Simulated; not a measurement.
# CsC2: from a guess to a relaxed structure

The task: take a trial cell of CsC2 to zero force and stress.

Method: DFT PBE, scalar-relativistic, plane waves, PAW.

**1. The structure to begin with**

The structure is cubic, space group Pn-3m (No. 224). Conventional cell: a = 5.474 Å, b = 5.474 Å, c = 5.474 Å, α = 90.00°, β = 90.00°, γ = 90.00°. Around Cs (site symmetry -43m) lie 4 C at 2.37 Å. C (site symmetry -3m) is surrounded by 2 Cs at 2.37 Å.

Structure file:

```xyz
6
Lattice="5.4741 0.0000 0.0000 0.0000 5.4741 0.0000 0.0000 0.0000 5.4741" Properties=species:S:1:pos:R:3 pbc="T T T"
Cs    0.0000    0.0000    0.0000
Cs    2.7371    2.7371    2.7371
C     1.3685    1.3685    1.3685
C     1.3685    4.1056    4.1056
C     4.1056    4.1056    1.3685
C     4.1056    1.3685    4.1056
```

The cell is invented: species swapped into a database cell of Ag2O (Pn-3m, No. 224), with C on the Ag sites and Cs on the O sites. The dimensions are guesses.

**2. The guess as it stands, on a coarse mesh**

File input.yaml:

```yaml
crystal:
  lattice:
    - [5.47410757, 0.0, 0.0]
    - [0.0, 5.47410757, 0.0]
    - [0.0, 0.0, 5.47410757]
  atoms:
    - { symbol: Cs, position: [0.0, 0.0, 0.0] }
    - { symbol: Cs, position: [0.5, 0.5, 0.5] }
    - { symbol: C, position: [0.25, 0.25, 0.25] }
    - { symbol: C, position: [0.25, 0.75, 0.75] }
    - { symbol: C, position: [0.75, 0.75, 0.25] }
    - { symbol: C, position: [0.75, 0.25, 0.75] }
basis:
  ecutwfc: 420
kpoints:
  mp_grid: { grid: [4, 4, 4] }
hamiltonian:
  xc: pbe
scf:
  occupations: { method: gaussian, width: 0.1 }
  lower_state_search: "off"
output:
  forces: true
  stress: true
  eigenvalues: true
```

Command:

```console
dft run input.yaml --threads 1 --pin off --max-ram 2560MiB --backend cpu --events-out ev --progress --plain --runs-dir out
```

Log, cut to the lines that bear on the results:

```text
[...]
SCF converged after 7 iterations
Free energy (F): -12317.039381 eV
[...]
E sigma→0 (E₀):  -12317.001635 eV
Entropy (-TS):   -0.075492 eV (-12.582 meV/atom)
Fermi energy:    3.068216 eV
[...]
--- Forces (eV/Å), atoms counted from 1 ---
  atom   1  Cs    -0.00000000    -0.00000000    -0.00000000
  atom   2  Cs    -0.00000000    -0.00000000    -0.00000000
  atom   3  C      0.00000000    -0.00000000    -0.00000000
  atom   4  C      0.00000000    -0.00000000     0.00000000
  atom   5  C      0.00000000    -0.00000000     0.00000000
  atom   6  C      0.00000000     0.00000000    -0.00000000
[...]
--- Stress (GPa, compression-positive) ---
        1.520996       0.000000       0.000000
        0.000000       1.520996       0.000000
        0.000000       0.000000       1.520996
  P = ⅓ Tr σ = 1.5210 GPa (15.210 kbar)
--- Band table (eV; the first three rows and the last of 10) ---
  k-point 0: bands = ["-18.4995", "-18.3715", "-7.9013", "-7.9013", "-7.9013", "-5.9668", "-5.9668", "-5.9668", "-5.1045", "-1.8791", "-1.8791", "-1.8791", "1.4376", "1.4376", "2.8431", "2.8431", "2.8431", "3.1218", "3.1218", "3.1218", "3.5917", "5.5011", "5.5011"]
[...]
```

Run time: 5.8 s. Hardware: 1 thread of Arm Neoverse N1, shared host; peak memory 0.39 GiB.

From the probe: pressure 1.5 GPa, largest force 0.00 eV/Å, gap on this mesh none (metal). A guess like this is first relaxed loosely on the coarse mesh.

**3. Spin check on a coarse mesh**

File input.yaml:

```yaml
crystal:
  lattice:
    - [5.47410757, 0.0, 0.0]
    - [0.0, 5.47410757, 0.0]
    - [0.0, 0.0, 5.47410757]
  atoms:
    - { symbol: Cs, position: [0.0, 0.0, 0.0] }
    - { symbol: Cs, position: [0.5, 0.5, 0.5] }
    - { symbol: C, position: [0.25, 0.25, 0.25], spin: 1.0 }
    - { symbol: C, position: [0.25, 0.75, 0.75], spin: 1.0 }
    - { symbol: C, position: [0.75, 0.75, 0.25], spin: 1.0 }
    - { symbol: C, position: [0.75, 0.25, 0.75], spin: 1.0 }
basis:
  ecutwfc: 420
kpoints:
  mp_grid: { grid: [4, 4, 4] }
hamiltonian:
  xc: pbe
scf:
  occupations: { method: gaussian, width: 0.1 }
  lower_state_search: "off"
output:
  forces: true
  stress: true
  eigenvalues: true
  populations: true
magnetization:
  spin_polarized: true
```

Command:

```console
dft run input.yaml --threads 1 --pin off --max-ram 2560MiB --backend cpu --events-out ev --progress --plain --runs-dir out
```

Log, cut to the lines that bear on the results:

```text
[...]
SCF converged after 12 iterations
Magnetization: 5.9257 μB (19.9628 up, 14.0372 down)
Absolute magnetization: 5.9343 μB (∫|ρ↑−ρ↓|, with the PAW one-centre terms)
Spin contamination: 0.0617 ħ² per cell (⟨S²⟩ above its minimum at these occupations)
[...]
        0.000000       0.000000       4.109148
  P = ⅓ Tr σ = 4.1091 GPa (41.091 kbar)
--- Band table (eV; the first three rows and the last of 20) ---
[... band rows left out ...]
[...]
--- Löwdin populations: 6 sites ---
  site symbol       q [e]    m [muB]
     0     Cs      7.4171     0.0009
     1     Cs      7.4171     0.0009
     2      C      4.6720     1.4692
     3      C      4.6720     1.4692
     4      C      4.6720     1.4692
     5      C      4.6720     1.4692
  spilling = 0.014055 (of n_electrons = 34.000000)
```

Run time: 17 s. Hardware: 1 thread of Arm Neoverse N1, shared host; peak memory 0.42 GiB.

By site:

```
atom  moment in the atom's sphere (μB)  Löwdin electrons
 Cs1                              0.03              7.42
 Cs2                              0.03              7.42
  C3                              1.03              4.67
  C4                              1.03              4.67
  C5                              1.03              4.67
  C6                              1.03              4.67
```

The Löwdin counts miss 0.48 of the 34 electrons, which the atomic orbitals do not span, so they are no charges.

The same cell is solved with trial moments on C. The largest site moment that stays is 1.03 μB and the cell's total 5.93 μB. The workflow keeps spin only above 0.25 μB on a site, so spin is kept from here on.

**4. Rough relaxation on the coarse mesh**

input.yaml: that of step 3 with these lines changed.

```diff
@@ -28 +28,6 @@
   spin_polarized: true
+relax:
+  adjacent_minimum: "off"
+  f_tol: 0.04
+  max_steps: 70
+  cell: { stress_tol: 0.4 }
```

Command:

```console
dft run input.yaml --threads 1 --pin off --max-ram 2560MiB --backend cpu --events-out ev --progress --plain --runs-dir out
```

Log:

```text
Warning: RAYON_NUM_THREADS=1 ignored (pool sized by the plan → 1); use --threads N
Engine: dft, aarch64-unknown-linux-gnu
Pseudopotentials: kind: paw
Pseudopotential: Cs, paw, valence charge 9, recommended cutoff 420 eV (normal), Cs.paw
Pseudopotential: C, paw, valence charge 4, recommended cutoff 420 eV (normal), C.paw
Functional definition: PBE
  parameter kappa = 0.804
  parameter beta = 0.06672455060314922
  exchange = pbe_x(kappa = kappa, mu = beta*pi^2/3)
  correlation = pbe_c(beta = beta)
Crystal: 6 atoms, lattice volume = 164.036 Å³
Basis set: ecut = 420 eV, 3191 PW (Γ), exchange–correlation on 80×80×80 points (8 copies of the dense FFT grid, shifted against one another)
Bands: 25, of which v1, the nominal top of the filled ones, is band 17 counted from 1 (16 counted from 0)
Symmetry: 48 space group operations
Space group: Pn-3m (ITA 224), of the structure as read, at distance tolerance 5.5e-5 Å
Magnetic group: BNS 224.110 (UNI 1612), of the structure as read, at distance tolerance 5.5e-5 Å
k-points: 10 of 64
Non-local potential: Cs, projectors of the file, l = 0: 3, l = 1: 2, l = 2: 2, l = 3: 2
Non-local potential: C, projectors of the file, l = 0: 2, l = 1: 2, l = 2: 1
PAW form: soft (Blöchl's): semilocal exchange-correlation on the pseudo side does not see the compensation charge
PAW one-centre angular grid: Cs, 194 points (default); XC on 64 Gauss nodes
PAW one-centre angular grid: C, 110 points (default); XC on 64 Gauss nodes
Initial density: superposition of atomic densities (chi_scale 0.1, normalization cell, long waves kept (reshape's long-wave potential 0.00 eV rms))
Starting moments: Σ|m| = 4 μB on 4 of 6 sites
Initial wavefunctions: pseudopotential atomic-orbital guess
Functional: x = pbe(κ = 0.804, μ = 0.2195149727645171), c = pbe(β = 0.06672455060314922)
iter 1 solved again at ethr=1.14e-3 eV; its pass at ethr=3.10e-3 eV (dr2=3.89e-1 eV) is discarded
SCF iter   1: F=—  HF=-12317.371757 eV  |F-HF|=—  |Δ(HF+E_count)|=         —  Δρ=2.09e-2 (↑2.09e-2 ↓7.36e-3)  dr2=3.73e-1  dr2_m=2.23e-1  M=5.026 μB ∫|m|=5.026 μB  β_m=1.00  ethr=1.14e-3  ⟨swp⟩=1.0  Hψ=3299  notcnv=0
preconditioner: auto → Kerker (q_TF=auto, 2.099 Å⁻¹)  [metal: Δε(μ)=0.023 eV  Ē_g=7.499 eV  σ=0.100 eV  W_gap=0.13  n_scr=26 (ndim 8)  ℏωp=15.9 eV  f_vac=0.000  D(μ)=7.12/eV (n_scr^D=56)]
spin=Collinear: Kerker preconditioning applied to the charge; magnetization (m = ρ↑ − ρ↓) channel mixes plain (no charge-response kernel on spin).
SCF iter   2: F=—  HF=-12317.577376 eV  |F-HF|=—  |Δ(HF+E_count)|=   2.06e-1  Δρ=1.53e-2 (↑1.53e-2 ↓5.41e-3)  dr2=2.98e-1  dr2_m=9.00e-2  M=5.645 μB ∫|m|=5.645 μB  β_m=1.00  ethr=1.10e-3  ⟨swp⟩=2.1  Hψ=780  notcnv=0
SCF iter   3: F=—  HF=-12317.681892 eV  |F-HF|=—  |Δ(HF+E_count)|=   1.05e-1  Δρ=5.32e-3 (↑4.27e-3 ↓5.32e-3)  dr2=8.67e-2  dr2_m=1.94e-3  M=5.788 μB ∫|m|=5.788 μB  β_m=1.00  ethr=8.77e-4  ⟨swp⟩=3.0  Hψ=1102  notcnv=0  defer=4
SCF iter   4: F=—  HF=-12317.709559 eV  |F-HF|=—  |Δ(HF+E_count)|=   2.77e-2  Δρ=3.02e-3 (↑1.81e-3 ↓3.02e-3)  dr2=2.17e-2  dr2_m=1.33e-3  M=5.848 μB ∫|m|=5.850 μB  β_m=1.00  ethr=2.55e-4  ⟨swp⟩=1.1  Hψ=632  notcnv=0  defer=5
SCF iter   5: F=—  HF=-12317.734608 eV  |F-HF|=—  |Δ(HF+E_count)|=   2.50e-2  Δρ=8.90e-4 (↑8.90e-4 ↓8.82e-4)  dr2=2.07e-3  dr2_m=8.54e-4  M=5.888 μB ∫|m|=5.892 μB  β_m=1.00  ethr=6.39e-5  ⟨swp⟩=2.5  Hψ=751  notcnv=0  defer=5
SCF iter   6: F=—  HF=-12317.747954 eV  |F-HF|=—  |Δ(HF+E_count)|=   1.33e-2  Δρ=1.32e-3 (↑1.32e-3 ↓3.19e-4)  dr2=3.76e-3  dr2_m=4.68e-4  M=5.912 μB ∫|m|=5.917 μB  β_m=1.00  ethr=6.10e-6  ⟨swp⟩=2.0  Hψ=787  notcnv=0  defer=5
SCF iter   7: F=—  HF=-12317.753041 eV  |F-HF|=—  |Δ(HF+E_count)|=   5.09e-3  Δρ=1.89e-4 (↑1.89e-4 ↓9.39e-5)  dr2=3.83e-5  dr2_m=2.02e-5  M=5.914 μB ∫|m|=5.920 μB  β_m=1.00  ethr=6.10e-6  ⟨swp⟩=2.0  Hψ=792  notcnv=0  defer=5
SCF iter   8: F=—  HF=-12317.756042 eV  |F-HF|=—  |Δ(HF+E_count)|=   3.00e-3  Δρ=1.38e-4 (↑1.38e-4 ↓5.95e-5)  dr2=2.39e-5  dr2_m=6.49e-6  M=5.918 μB ∫|m|=5.924 μB  β_m=0.30  ethr=1.13e-7  ⟨swp⟩=2.0  Hψ=849  notcnv=0  defer=5
Mixer restart at iter 8: flushing history
spin-set hold released at iteration 8 (site moments contracting): the magnetisation degrees of freedom join the quasi-Newton model from the next iteration; the mixer history was flushed
SCF iter   9: F=—  HF=-12317.757604 eV  |F-HF|=—  |Δ(HF+E_count)|=   1.56e-3  Δρ=1.27e-4 (↑1.27e-4 ↓5.07e-5)  dr2=1.89e-5  dr2_m=5.79e-6  M=5.920 μB ∫|m|=5.926 μB  β_m=0.65  ethr=7.02e-8  ⟨swp⟩=2.0  Hψ=788  notcnv=0  defer=5
SCF iter  10: F=—  HF=-12317.759170 eV  |F-HF|=—  |Δ(HF+E_count)|=   1.57e-3  Δρ=3.74e-5 (↑3.74e-5 ↓1.67e-5)  dr2=2.00e-6  dr2_m=8.10e-7  M=5.925 μB ∫|m|=5.931 μB  β_m=0.78  ethr=5.56e-8  ⟨swp⟩=2.0  Hψ=829  notcnv=0  defer=5
SCF iter  11: F=—  HF=-12317.759168 eV  |F-HF|=—  |Δ(HF+E_count)|=   2.08e-6  Δρ=1.32e-5 (↑1.32e-5 ↓7.55e-6)  dr2=4.26e-7  dr2_m=1.16e-7  M=5.925 μB ∫|m|=5.932 μB  β_m=0.89  ethr=5.90e-9  ⟨swp⟩=2.5  Hψ=825  notcnv=0  defer=5
iter 12 did not close the SCF: its close was put off until two iterations running show no level that it waits for move by more than its bar (scf_convergence_deferred on its scf_iter line)
SCF iter  12: F=-12317.759168 eV  HF=-12317.759168 eV  |F-HF|=3.83e-8  |Δ(HF+E_count)|=   7.73e-7  Δρ=2.12e-6 (↑1.78e-6 ↓2.12e-6)  dr2=3.18e-8  dr2_m=2.27e-9  M=5.926 μB ∫|m|=5.932 μB  β_m=0.95  ethr=2.94e-10  ⟨swp⟩=5.3  Hψ=2107  notcnv=0
iter 13 did not close the SCF: its close was put off until two iterations running show no level that it waits for move by more than its bar (scf_convergence_deferred on its scf_iter line)
SCF iter  13: F=-12317.759168 eV  HF=-12317.759168 eV  |F-HF|=2.44e-9  |Δ(HF+E_count)|=   4.78e-8  Δρ=1.01e-6 (↑1.01e-6 ↓7.08e-7)  dr2=8.58e-10  dr2_m=8.90e-10  M=5.926 μB ∫|m|=5.932 μB  β_m=0.97  ethr=9.36e-11  ⟨swp⟩=2.2  Hψ=1520  notcnv=0
SCF iter  14: F=-12317.759168 eV  HF=-12317.759168 eV  |F-HF|=1.86e-10  |Δ(HF+E_count)|=   3.05e-9  Δρ=1.86e-7 (↑1.65e-7 ↓1.86e-7)  dr2=4.05e-11  dr2_m=3.82e-11  M=5.926 μB ∫|m|=5.932 μB  ethr=2.52e-12  ⟨swp⟩=1.1  Hψ=1353  notcnv=0
SCF 1 converged in 14 iterations: F = -12317.759168 eV  dr2 = 4.05e-11
relax step   1: F+E_penalty+E_count = -12317.75916833 eV  Δ(F+E_penalty+E_count) = +0.000e0 eV  max|allowed force component| = 2.891e-19 eV/Å  Δτ_max = 0.0000 Å  P = +4.109 GPa  Ω = 164.036 Å³  (14 SCF iters, dr2 threshold 1.00e-7 eV, accepted)
[... from here on, the SCF cycles and remarks between the steps are left out ...]
relax step   2: F+E_penalty+E_count = -12318.38592445 eV  Δ(F+E_penalty+E_count) = -6.268e-1 eV  max|allowed force component| = 2.626e-18 eV/Å  Δτ_max = 0.0000 Å  P = +5.911 GPa  Ω = 188.021 Å³  energy of the carried Pulay correction = -1.557e-2 eV  (9 SCF iters, dr2 threshold 6.00e-7 eV, accepted)
relax step   3: F+E_penalty+E_count = -12319.37210342 eV  Δ(F+E_penalty+E_count) = -9.862e-1 eV  max|allowed force component| = 2.289e-19 eV/Å  Δτ_max = 0.0000 Å  P = +4.365 GPa  Ω = 215.540 Å³  energy of the carried Pulay correction = -3.103e-2 eV  (7 SCF iters, dr2 threshold 6.00e-7 eV, accepted)
relax step   4: F+E_penalty+E_count = -12319.89955252 eV  Δ(F+E_penalty+E_count) = -5.274e-1 eV  max|allowed force component| = 6.325e-19 eV/Å  Δτ_max = 0.0000 Å  P = +1.628 GPa  Ω = 245.620 Å³  energy of the carried Pulay correction = -4.560e-2 eV  (7 SCF iters, dr2 threshold 6.00e-7 eV, accepted)
relax step   5: F+E_penalty+E_count = -12320.01651101 eV  Δ(F+E_penalty+E_count) = -1.170e-1 eV  max|allowed force component| = 7.860e-19 eV/Å  Δτ_max = 0.0000 Å  P = +0.269 GPa  Ω = 267.797 Å³  energy of the carried Pulay correction = -5.509e-2 eV  (8 SCF iters, dr2 threshold 6.00e-7 eV, accepted)
relax step   6: F+E_penalty+E_count = -12320.44092878 eV  Δ(F+E_penalty+E_count) = -4.244e-1 eV  max|allowed force component| = 6.505e-19 eV/Å  Δτ_max = 0.0000 Å  P = +1.616 GPa  Ω = 267.797 Å³  stress off target by 1.62e0 GPa  SCF on the basis re-selected at this cell (its energy is not comparable with the rows above)  (7 SCF iters)
relax step   7: F+E_penalty+E_count = -12320.66850178 eV  Δ(F+E_penalty+E_count) = -2.276e-1 eV  max|allowed force component| = 5.948e-19 eV/Å  Δτ_max = 0.0000 Å  P = +0.769 GPa  Ω = 303.381 Å³  energy of the carried Pulay correction = -2.377e-2 eV  (7 SCF iters, dr2 threshold 6.00e-7 eV, accepted)
relax step   8: F+E_penalty+E_count = -12320.75103222 eV  Δ(F+E_penalty+E_count) = -8.253e-2 eV  max|allowed force component| = 2.063e-19 eV/Å  Δτ_max = 0.0000 Å  P = +0.229 GPa  Ω = 340.982 Å³  energy of the carried Pulay correction = -5.523e-2 eV  (8 SCF iters, dr2 threshold 6.00e-7 eV, accepted)
relax step   9: F+E_penalty+E_count = -12320.74951009 eV  Δ(F+E_penalty+E_count) = +1.522e-3 eV  max|allowed force component| = 1.897e-19 eV/Å  Δτ_max = 0.0000 Å  P = -0.024 GPa  Ω = 359.932 Å³  energy of the carried Pulay correction = -6.898e-2 eV  (7 SCF iters, accepted)
relax step  10: F+E_penalty+E_count = -12320.87373934 eV  Δ(F+E_penalty+E_count) = -1.242e-1 eV  max|allowed force component| = 2.078e-19 eV/Å  Δτ_max = 0.0000 Å  P = +0.279 GPa  Ω = 359.932 Å³  stress off target by 2.79e-1 GPa  SCF on the basis re-selected at this cell (its energy is not comparable with the rows above)  (6 SCF iters)
basis re-selected at this cell: Δ(F+E_penalty+E_count) = -1.242e-1 eV, ΔP = +0.303 GPa vs the last step (what re-selecting the basis moved, of the pressure what is left beyond the Pulay correction that the steps carried, after the strain that the cell walked since its last selection, with what the two solves' SCF thresholds leave and, on support functions, any second-order correction that the steps lacked; it is no measure of the basis error at this ecutwfc). The dense FFT grid was sized anew with the basis: this SCF ran on 48×48×48 points, the steps before it on 45×45×45, so part of this shift can come from that change (see relax.cell in the input reference). This SCF's stress stands 2.79e-1 GPa from its target on what of the cell is left free (relax.cell.stress_tol is 4.00e-1 GPa) and its largest allowed force component is 2.08e-19 eV/Å (relax.f_tol is 4.00e-2 eV/Å): within both
SCF converged after 6 iterations
Magnetization: 10.0000 μB (22.0000 up, 12.0000 down)
Absolute magnetization: 10.0001 μB (∫|ρ↑−ρ↓|, with the PAW one-centre terms)
Spin contamination: 0.0110 ħ² per cell (⟨S²⟩ above its minimum at these occupations)
Per-site moments (μB) at R_I (Å): [(0.09398187781807074, 1.2705682049946696), (0.09398187781807099, 1.2705682049946696), (1.993386906602686, 1.2705682049946698), (1.9933869066026877, 1.2705682049946696), (1.9933869066026886, 1.2705682049946696), (1.993386906602689, 1.2705682049946696)]
Free energy (F): -12320.873739 eV
Harris-Foulkes:  -12320.873739 eV  (|F-HF|=5.38e-10)
Internal energy: -12320.770435 eV  (E = F + TS)
E sigma→0 (E₀):  -12320.822087 eV
Entropy (-TS):   -0.103305 eV (-17.217 meV/atom)
Fermi energy:    -1.254337 eV
--- Per-component energies (eV) ---
  E_band       = -274.719859
  E_kinetic    = 595.728286
  E_local      = -1548.016662  (includes V_loc(G=0)·N_el)
  E_nonlocal   = 176.385136
  E_hartree    = 516.547998
  E_xc         = -526.321150
  E_vxc        = -470.708080  (∫ρ·V_xc dr)
  E_paw        = -10524.488703  (= ΣΔE_a)
  E_vpaw       = -61.204281  (= ΣTr[D̂ρ^β])
  E_aug_tail   = 0.000007  (compensation charges beyond the density's cutoff)
  E_ewald      = -1010.605346
  E_smearing   = -0.103305  (= −TS)
  E_closure    = -0.000000  (closes the sum)
  Σ components = -12320.873739   (vs F -12320.873739, Δ=0.00e0)
--- Forces (eV/Å), atoms counted from 1 ---
  atom   1  Cs     0.00000000     0.00000000     0.00000000
  atom   2  Cs    -0.00000000    -0.00000000    -0.00000000
  atom   3  C     -0.00000000     0.00000000     0.00000000
  atom   4  C     -0.00000000     0.00000000     0.00000000
  atom   5  C      0.00000000     0.00000000    -0.00000000
  atom   6  C     -0.00000000    -0.00000000    -0.00000000
  max |Σ_I F_I| component: 1.81e-20 eV/Å
--- Stress (GPa, compression-positive) ---
        0.278757      -0.000000       0.000000
       -0.000000       0.278757      -0.000000
        0.000000      -0.000000       0.278757
  P = ⅓ Tr σ = 0.2788 GPa (2.788 kbar)
--- Band table (eV; the first three rows and the last of 20) ---
  k-point 0 ↑: bands = ["-21.9731", "-21.9689", "-10.3269", "-10.3269", "-10.3269", "-9.8989", "-8.9403", "-8.9403", "-8.9403", "-8.2572", "-8.2572", "-8.2572", "-1.8153", "-1.7460", "-1.7460", "-1.5194", "-1.5194", "-1.5194", "-1.3482", "-1.3482", "-1.3482", "-1.1013", "-1.1013", "-1.1013", "2.4681"]
[... 2 lines left out ...]
  k-point 9 ↓: bands = ["-21.8928", "-21.8913", "-9.0193", "-9.0193", "-9.0193", "-8.7950", "-8.7950", "-8.7950", "-6.8314", "-6.4654", "-6.4654", "-6.4654", "0.5692", "0.5711", "0.5711", "0.5711", "1.2455", "1.2455", "1.2938", "1.2938", "1.2938", "1.4644", "1.4644", "1.4644", "5.0568"]
--- Relaxed structure (8 steps of the walk, 8 accepted, 2 SCFs on fresh bases) ---
  F+E_penalty+E_count = -12320.87373934 eV   max|allowed force component| = 2.078e-19 eV/Å   (the final SCF, on the basis selected at the relaxed cell)
  cell:  # Å, volume = 359.9318 Å³
    - [7.113337165357111, -5.4287150307415204e-33, -2.5679065925163165e-34]
    - [-3.37438975672847e-33, 7.113337165357111, 7.703719777548943e-34]
    - [2.5679065925163105e-34, 1.283953296258157e-33, 7.113337165357111]
  atoms:
    - { symbol: Cs, position: [-7.49429133486551e-34, 1.880598951799287e-34, 1.810799940528858e-34] }
    - { symbol: Cs, position: [0.5000000000000001, 0.5000000000000001, 0.5000000000000001] }
    - { symbol: C, position: [0.25000000000000006, 0.25000000000000006, 0.25000000000000006] }
    - { symbol: C, position: [0.25000000000000006, 0.75, 0.75] }
    - { symbol: C, position: [0.75, 0.75, 0.25000000000000006] }
    - { symbol: C, position: [0.75, 0.25000000000000006, 0.75] }
--- Löwdin populations: 6 sites ---
  site symbol       q [e]    m [muB]
     0     Cs      8.1053     0.0581
     1     Cs      8.1053     0.0581
     2      C      4.4126     2.4460
     3      C      4.4126     2.4460
     4      C      4.4126     2.4460
     5      C      4.4126     2.4460
  spilling = 0.004089 (of n_electrons = 34.000000)
```

It took 3 min on 1 thread of Arm Neoverse N1, shared host; peak memory 0.6 GiB.

Step by step:

| step | E - E(step 1) (eV/cell) | largest force component (eV/Å) | pressure (GPa) | volume (Å³) |
| --- | --- | --- | --- | --- |
| 1 | 0.0000 | 0.0000 | 4.11 | 164.04 |
| 2 | -0.6268 | 0.0000 | 5.91 | 188.02 |
| 3 | -1.6129 | 0.0000 | 4.36 | 215.54 |
| 4 | -2.1404 | 0.0000 | 1.63 | 245.62 |
| 5 | -2.2573 | 0.0000 | 0.27 | 267.80 |
| 6 | -2.6818 | 0.0000 | 1.62 | 267.80 |
| 7 | -2.9093 | 0.0000 | 0.77 | 303.38 |
| 8 | -2.9919 | 0.0000 | 0.23 | 340.98 |
| 9 | -2.9903 | 0.0000 | -0.02 | 359.93 |
| 10 | -3.1146 | 0.0000 | 0.28 | 359.93 |

Step 1 is the start. Steps 6, 10 each repeat the geometry before them on a plane-wave basis chosen anew, so the energy can jump there without any move. The walk judges its steps with a correction for the finite basis (Pulay term) that this column leaves out, so accepted steps can climb here and lower ones be refused.

|  | before | after | change |
| --- | --- | --- | --- |
| a (Å) | 5.474 | 7.113 | +29.9 % |
| b (Å) | 5.474 | 7.113 | +29.9 % |
| c (Å) | 5.474 | 7.113 | +29.9 % |
| volume (Å³/atom) | 27.34 | 59.99 | +119.4 % |
| shortest distance (Å) | 2.370 | 3.080 | +29.9 % |
| space group (0.01 Å) | Pn-3m | Pn-3m | same |

The run keeps the 48 symmetry operations of the start, so it could not have lowered the symmetry.

By site:

```
atom  moment in the atom's sphere (μB)  Löwdin electrons
 Cs1                              0.09              8.11
 Cs2                              0.09              8.11
  C3                              1.99              4.41
  C4                              1.99              4.41
  C5                              1.99              4.41
  C6                              1.99              4.41
```

(Continued in part 2 of 3.)
